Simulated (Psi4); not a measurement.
# BNH2Cl2 (SMILES NB(Cl)Cl) at r2SCAN/def2-SVPD, part 2 of 2

Psi4 1.11. Earlier steps stand in the parts before.

### Step 3. The doublet cation at the same level

The input, run.py:

```python
import psi4

psi4.set_memory(1600000000)
psi4.set_num_threads(1)
psi4.set_output_file('bcl2h2n.out', False)

geom = psi4.geometry("""
1 2
N
B 1 1.383816
Cl 2 1.761108 1 120.27403
Cl 2 1.761152 1 120.26972 3 179.99817
H 1 1.005085 2 122.32673 3 -179.99798
H 1 1.005147 5 115.34809 2 -179.99612
units angstrom
symmetry c1
""")

options = {'reference': 'uks', 'puream': True, 'e_convergence': 1e-09, 'd_convergence': 1e-08, 'scf_type': 'pk', 'dft_radial_points': 99, 'dft_spherical_points': 590, 'maxiter': 200}
psi4.set_options(options)

E, wfn = psi4.gradient('r2scan/def2-SVPD', return_wfn=True)
psi4.oeprop(wfn, 'WIBERG_LOWDIN_INDICES', 'MAYER_INDICES', 'MULLIKEN_CHARGES')
print('gradient / Eh bohr^-1')
print(E.np.round(6))
print(f'energy = {wfn.energy():.10f} Eh')
```

Run with:

```bash
$ python run.py
```

bcl2h2n.out:

```text
Psi4 1.11 release

gradient() will perform analytic gradient computation.

   => Loading Basis Set <=

    Name: DEF2-SVPD
    Role: ORBITAL
    Keyword: BASIS

         ---------------------------------------------------------
                                   SCF
                              UKS Reference
                        1 Threads,   1525 MiB Core
         ---------------------------------------------------------

  ==> Geometry <==

    Molecular point group: c1
    Full point group: C1

    Geometry (in Angstrom), charge = 1, multiplicity = 2:

       Center              X                  Y                   Z               Mass
    ------------   -----------------  -----------------  -----------------  -----------------
         N           -0.000018159254    -0.000037092163    -1.784368126268    14.003074004430
         B           -0.000018159254    -0.000037092163    -0.400552126268    11.009305360000
         CL          -0.000018159254    -1.520972483111     0.487286217251    34.968852682000
         CL           0.000030422047     1.521003081315     0.487193983501    34.968852682000
         H            0.000011783700     0.849272247337    -2.321833941151     1.007825032230
         H            0.000013409475    -0.849413363925    -2.321844116039     1.007825032230

  Running in c1 symmetry.

  Rotational constants: A =      0.22836  B =      0.10326  C =      0.07111 [cm^-1]
  Rotational constants: A =   6845.97134  B =   3095.77056  C =   2131.77497 [MHz]
  Nuclear repulsion =  182.134364332155855

  Charge       = 1
  Multiplicity = 2
  Electrons    = 47
  Nalpha       = 24
  Nbeta        = 23

  ==> Algorithm <==

  SCF Algorithm Type is PK.
  DIIS enabled.
  MOM disabled.
  Fractional occupation disabled.
  Guess Type is SAD.
  Energy threshold   = 1.00e-09
  Density threshold  = 1.00e-08
  Integral threshold = 1.00e-12

  ==> Primary Basis <==

  Basis Set: DEF2-SVPD
    Blend: DEF2-SVPD
    Number of shells: 46
    Number of basis functions: 110
    Number of Cartesian functions: 118
    Spherical Harmonics?: true
    Max angular momentum: 2

  ==> DFT Potential <==

   => LibXC <=

    Version 7.1.2

   => Composite Functional: R2SCAN <=

    r2SCAN Meta-GGA XC Functional  (0.1021/acs.jpclett.0c02405)

    Deriv               =              1
    GGA                 =           TRUE
    Meta                =           TRUE

    Exchange Hybrid     =          FALSE
    MP2 Hybrid          =          FALSE

   => Exchange Functionals <=

    1.0000   XC_MGGA_X_R2SCAN

   => Correlation Functionals <=

    1.0000   XC_MGGA_C_R2SCAN

   => LibXC Density Thresholds  <==

    XC_MGGA_C_R2SCAN:  1.00E-15
    XC_MGGA_X_R2SCAN:  1.00E-11

   => Molecular Quadrature <=

    Radial Scheme          =       TREUTLER
    Pruning Scheme         =           NONE
    Nuclear Scheme         =       TREUTLER

    Blocking Scheme        =         OCTREE
    BS radius alpha        =              1
    Pruning alpha          =              1
    Radial Points          =             99
    Spherical Points       =            590
    Total Points           =         334692
    Total Blocks           =           2490
    Max Points             =            256
    Max Functions          =            108
    Weights Tolerance      =       1.00E-15

  ==> Integral Setup <==

  Using in-core PK algorithm.
   Calculation information:
      Number of atoms:                   6
      Number of AO shells:              46
      Number of primitives:             82
      Number of atomic orbitals:       118
      Number of basis functions:       110

      Integral cutoff                 1.00e-12
      Number of threads:                 1

  Performing in-core PK
  Using 37277130 doubles for integral storage.
  We computed 554892 shell quartets total.
  Whereas there are 584821 unique shell quartets.

  ==> DiskJK: Disk-Based J/K Matrices <==

    J tasked:                  Yes
    K tasked:                   No
    wK tasked:                  No
    Memory [MiB]:             1117
    Schwarz Cutoff:          1E-12

  Cached 1.2% of DFT collocation blocks in 0.024 [GiB].

  Minimum eigenvalue in the overlap matrix is 8.1867877699E-05.
  Reciprocal condition number of the overlap matrix is 9.8328388407E-06.
    Using symmetric orthogonalization.

  ==> Pre-Iterations <==

  SCF Guess: Superposition of Atomic Densities via on-the-fly atomic UHF (no occupation information).

   -------------------------
    Irrep   Nso     Nmo
   -------------------------
     A        110     110
   -------------------------
    Total     110     110
   -------------------------

  ==> Iterations <==

                        Total Energy        Delta E     RMS |[F,P]|

   @UKS iter SAD: -1000.71919189575203   -1.00072e+03   0.00000e+00
   @UKS iter   1: -1000.24493701291851    4.74255e-01   6.92045e-03 ADIIS/DIIS
   @UKS iter   2:  -999.22559027120451    1.01935e+00   1.29500e-02 ADIIS/DIIS
   @UKS iter   3: -1000.47306483053035   -1.24747e+00   1.97031e-03 ADIIS/DIIS
   @UKS iter   4: -1000.41490410496829    5.81607e-02   3.55663e-03 ADIIS/DIIS
   @UKS iter   5: -1000.48307375932666   -6.81697e-02   2.12569e-03 ADIIS/DIIS
   @UKS iter   6: -1000.51584671313663   -3.27730e-02   7.17700e-04 ADIIS/DIIS
   @UKS iter   7: -1000.52005124076970   -4.20453e-03   9.61959e-05 DIIS
   @UKS iter   8: -1000.52010946834571   -5.82276e-05   5.31022e-05 DIIS
   @UKS iter   9: -1000.52010946927112   -9.25411e-10   4.32952e-05 DIIS
   @UKS iter  10: -1000.52008692628044    2.25430e-05   6.13212e-05 DIIS
   @UKS iter  11: -1000.52013038615496   -4.34599e-05   3.80399e-06 DIIS
   @UKS iter  12: -1000.52013053344967   -1.47295e-07   1.13083e-06 DIIS
   @UKS iter  13: -1000.52013054470819   -1.12585e-08   4.63811e-07 DIIS
   @UKS iter  14: -1000.52013054686267   -2.15448e-09   1.37169e-07 DIIS
   @UKS iter  15: -1000.52013054723295   -3.70278e-10   6.79530e-08 DIIS
   @UKS iter  16: -1000.52013054747295   -2.39993e-10   7.08048e-08 DIIS
   @UKS iter  17: -1000.52013054674671    7.26232e-10   5.07955e-08 DIIS
   @UKS iter  18: -1000.52013054611405    6.32667e-10   2.86701e-08 DIIS
   @UKS iter  19: -1000.52013054610904    5.00222e-12   3.90701e-09 DIIS
  Energy and wave function converged.
[... 8 lines left out ...]
   @Spin Contamination Metric:   1.328909766E-02
   @S^2 Expected:                7.500000000E-01
   @S^2 Observed:                7.632890977E-01
   @S   Expected:                5.000000000E-01
   @S   Observed:                5.000000000E-01
[... 36 lines left out ...]
    Final Occupation by Irrep:
[... 6 lines left out ...]
  @UKS Final Energy: -1000.52013054610904
[... 3 lines left out ...]
    Nuclear Repulsion Energy =            182.1343643321558545
    One-Electron Energy =               -1729.6416095928263985
    Two-Electron Energy =                 614.7903615119985261
    DFT Exchange-Correlation Energy =     -67.8032467974370263
    Empirical Dispersion Energy =           0.0000000000000000
    VV10 Nonlocal Energy =                  0.0000000000000000
    Total Energy =                      -1000.5201305461090442
[... 23 lines left out ...]
 Dipole X            :         -0.0000278            0.0000298            0.0000019
 Dipole Y            :          0.0000535           -0.0001248           -0.0000713
 Dipole Z            :          2.6405851           -4.8582065           -2.2176214
[... 92 lines left out ...]
    Weights Tolerance      =       1.00E-15
[... 11 lines left out ...]
	total time  =          7 seconds =       0.12 minutes

Properties will be evaluated at   0.000000,   0.000000,   0.000000 [a0]
OEProp: No title given, name of density matrix used for the following properties is 'SCF alpha density'
  Mulliken Charges: (a.u.)
   Center  Symbol    Alpha    Beta     Spin     Total
       1     N     3.62749  2.99456  0.63293  0.37794
       2     B     1.99569  2.09921 -0.10352  0.90510
       3    CL     8.73477  8.50547  0.22931 -0.24024
       4    CL     8.73481  8.50543  0.22938 -0.24025
       5     H     0.45365  0.44769  0.00596  0.09866
       6     H     0.45358  0.44763  0.00595  0.09879

   Total alpha = 24.00000, Total beta = 23.00000, Total charge =  1.00000

  Mayer Bond Indices:

  Total Bond Index:
  Irrep: 1 Size: 6 x 6

                 1                   2                   3                   4                   5

    1     0.00000000000000     1.13657299691645     0.16442169491331     0.16446314202133     1.07035123769916
    2     1.13657299691645     0.00000000000000     0.83756662529532     0.83748255782826    -0.01680364461101
    3     0.16442169491331     0.83756662529532     0.00000000000000     0.21337597914406     0.00482334101993
    4     0.16446314202133     0.83748255782826     0.21337597914406     0.00000000000000     0.06167045344670
    5     1.07035123769916    -0.01680364461101     0.00482334101993     0.06167045344670     0.00000000000000
    6     1.07031556998675    -0.01680809599934     0.06166195038475     0.00482780286754    -0.07401794809360

                 6

    1     1.07031556998675
    2    -0.01680809599934
    3     0.06166195038475
    4     0.00482780286754
    5    -0.07401794809360
    6     0.00000000000000

  Alpha Contribution:
  Irrep: 1 Size: 6 x 6

                 1                   2                   3                   4                   5

    1     0.00000000000000     0.59415728039414     0.02269023202989     0.02268239583447     0.54176929397420
    2     0.59415728039414     0.00000000000000     0.38397818252691     0.38392432806192    -0.00084182120766
    3     0.02269023202989     0.38397818252691     0.00000000000000     0.04060652741344     0.00166023722421
    4     0.02268239583447     0.38392432806192     0.04060652741344     0.00000000000000     0.02945262107264
    5     0.54176929397420    -0.00084182120766     0.00166023722421     0.02945262107264     0.00000000000000
    6     0.54175027491612    -0.00084605043883     0.02944922264717     0.00166209065841    -0.02716568130484

                 6

    1     0.54175027491612
    2    -0.00084605043883
    3     0.02944922264717
    4     0.00166209065841
    5    -0.02716568130484
    6     0.00000000000000

  Beta Contribution:
  Irrep: 1 Size: 6 x 6

                 1                   2                   3                   4                   5

    1     0.00000000000000     0.54241571652231     0.14173146288343     0.14178074618686     0.52858194372496
    2     0.54241571652231     0.00000000000000     0.45358844276841     0.45355822976634    -0.01596182340335
    3     0.14173146288343     0.45358844276841     0.00000000000000     0.17276945173062     0.00316310379572
    4     0.14178074618686     0.45355822976634     0.17276945173062     0.00000000000000     0.03221783237406
    5     0.52858194372496    -0.01596182340335     0.00316310379572     0.03221783237406     0.00000000000000
    6     0.52856529507064    -0.01596204556051     0.03221272773758     0.00316571220913    -0.04685226678876

                 6

    1     0.52856529507064
    2    -0.01596204556051
    3     0.03221272773758
    4     0.00316571220913
    5    -0.04685226678876
    6     0.00000000000000

  Atomic Valences:

 #  #
 Irrep: 1
      1:    3.606124641537002
      2:    2.778010439429683
      3:    1.281849590757372
      4:    1.281819935307886
      5:    1.046023439461185
      6:    1.045979279146102

  Wiberg Bond Indices using Orthogonal Lowdin Orbitals:

  Total Bond Index:
  Irrep: 1 Size: 6 x 6

                 1                   2                   3                   4                   5

    1     0.00000000000000     1.35100967022838     0.36810554031958     0.36815397571793     1.02432498702015
    2     1.35100967022838     0.00000000000000     1.89077156730410     1.89067202979545     0.15784715963856
    3     0.36810554031958     1.89077156730410     0.00000000000000     0.47247579120648     0.02931985972240
    4     0.36815397571793     1.89067202979545     0.47247579120648     0.00000000000000     0.06261090687956
    5     1.02432498702015     0.15784715963856     0.02931985972240     0.06261090687956     0.00000000000000
    6     1.02426172315316     0.15783583311500     0.06259850262047     0.02932214364804     0.12803550030457

                 6

    1     1.02426172315316
    2     0.15783583311500
    3     0.06259850262047
    4     0.02932214364804
    5     0.12803550030457
    6     0.00000000000000

  Alpha Contribution:
  Irrep: 1 Size: 6 x 6

                 1                   2                   3                   4                   5

    1     0.00000000000000     0.70168401656971     0.14127161300188     0.14127490086233     0.54191816102665
    2     0.70168401656971     0.00000000000000     0.94354217222311     0.94349014666885     0.07787223597720
    3     0.14127161300188     0.94354217222311     0.00000000000000     0.17731710746366     0.01041989784027
    4     0.14127490086233     0.94349014666885     0.17731710746366     0.00000000000000     0.02603548293458
    5     0.54191816102665     0.07787223597720     0.01041989784027     0.02603548293458     0.00000000000000
    6     0.54188054893477     0.07786636861452     0.02603184557613     0.01041979841497     0.06476200005404

                 6

    1     0.54188054893477
    2     0.07786636861452
    3     0.02603184557613
    4     0.01041979841497
    5     0.06476200005404
    6     0.00000000000000

  Beta Contribution:
  Irrep: 1 Size: 6 x 6

                 1                   2                   3                   4                   5

    1     0.00000000000000     0.64932565365867     0.22683392731770     0.22687907485560     0.48240682599350
    2     0.64932565365867     0.00000000000000     0.94722939508099     0.94718188312661     0.07997492366136
    3     0.22683392731770     0.94722939508099     0.00000000000000     0.29515868374283     0.01889996188213
    4     0.22687907485560     0.94718188312661     0.29515868374283     0.00000000000000     0.03657542394498
    5     0.48240682599350     0.07997492366136     0.01889996188213     0.03657542394498     0.00000000000000
    6     0.48238117421839     0.07996946450048     0.03656665704434     0.01890234523307     0.06327350025053

                 6

    1     0.48238117421839
    2     0.07996946450048
    3     0.03656665704434
    4     0.01890234523307
    5     0.06327350025053
    6     0.00000000000000

  Atomic Valences:

 #  #
 Irrep: 1
      1:    4.135855896439205
      2:    5.448136260081489
      3:    2.823271261173026
      4:    2.823234847247469
      5:    1.402138413565231
      6:    1.402053702841239
```

The script printed:

```text
gradient / Eh bohr^-1
[[-2.0000e-06  5.1000e-05  2.4183e-02]
 [-1.0000e-06 -1.2000e-05 -6.5067e-02]
 [-3.0000e-06 -2.6540e-03  1.0273e-02]
 [ 4.0000e-06  2.6630e-03  1.0277e-02]
 [-5.0000e-06 -1.5224e-02  1.0902e-02]
 [ 6.0000e-06  1.5175e-02  1.0872e-02]]
energy = -1000.5201305461 Eh
```

It took 81 s on 1 thread of Intel Xeon 6975P-C (Granite Rapids), shared host; peak memory 0.54 GiB.

### Step 4. Outcome

The summary covers parts 1 to 2.

Level: r2SCAN/def2-SVPD.

```
                                          quantity           value
                     singlet BNH2Cl2: total energy  -1000.91247 Eh
                    singlet BNH2Cl2: dipole moment          2.85 D
                      singlet BNH2Cl2: HOMO energy        -7.62 eV
                      singlet BNH2Cl2: LUMO energy        -0.62 eV
                    singlet BNH2Cl2: HOMO–LUMO gap         6.99 eV
         singlet BNH2Cl2: largest force on an atom      0.279 eV/Å
                      doublet cation: total energy  -1000.52013 Eh
doublet cation: HOMO energy (highest over α and β)       -13.72 eV
 doublet cation: LUMO energy (lowest over α and β)       -13.63 eV
                              doublet cation: ⟨S²⟩           0.763
          doublet cation: largest force on an atom      3.346 eV/Å
vertical ionisation energy (to the doublet cation)       10.676 eV
```

What this shows: Removing an electron at fixed nuclei costs 10.68 eV (246 kcal/mol). The largest force (singlet BNH2Cl2) is 0.28 eV/Å: the shape isn't a stationary point for this species at this level. The negative HOMO energy of the first species, 7.62 eV, lies 3.06 eV below that difference. Mulliken charges (singlet BNH2Cl2) run from -0.47 on Cl4 to +0.72 on B2; in a basis this large or diffuse they mean little.
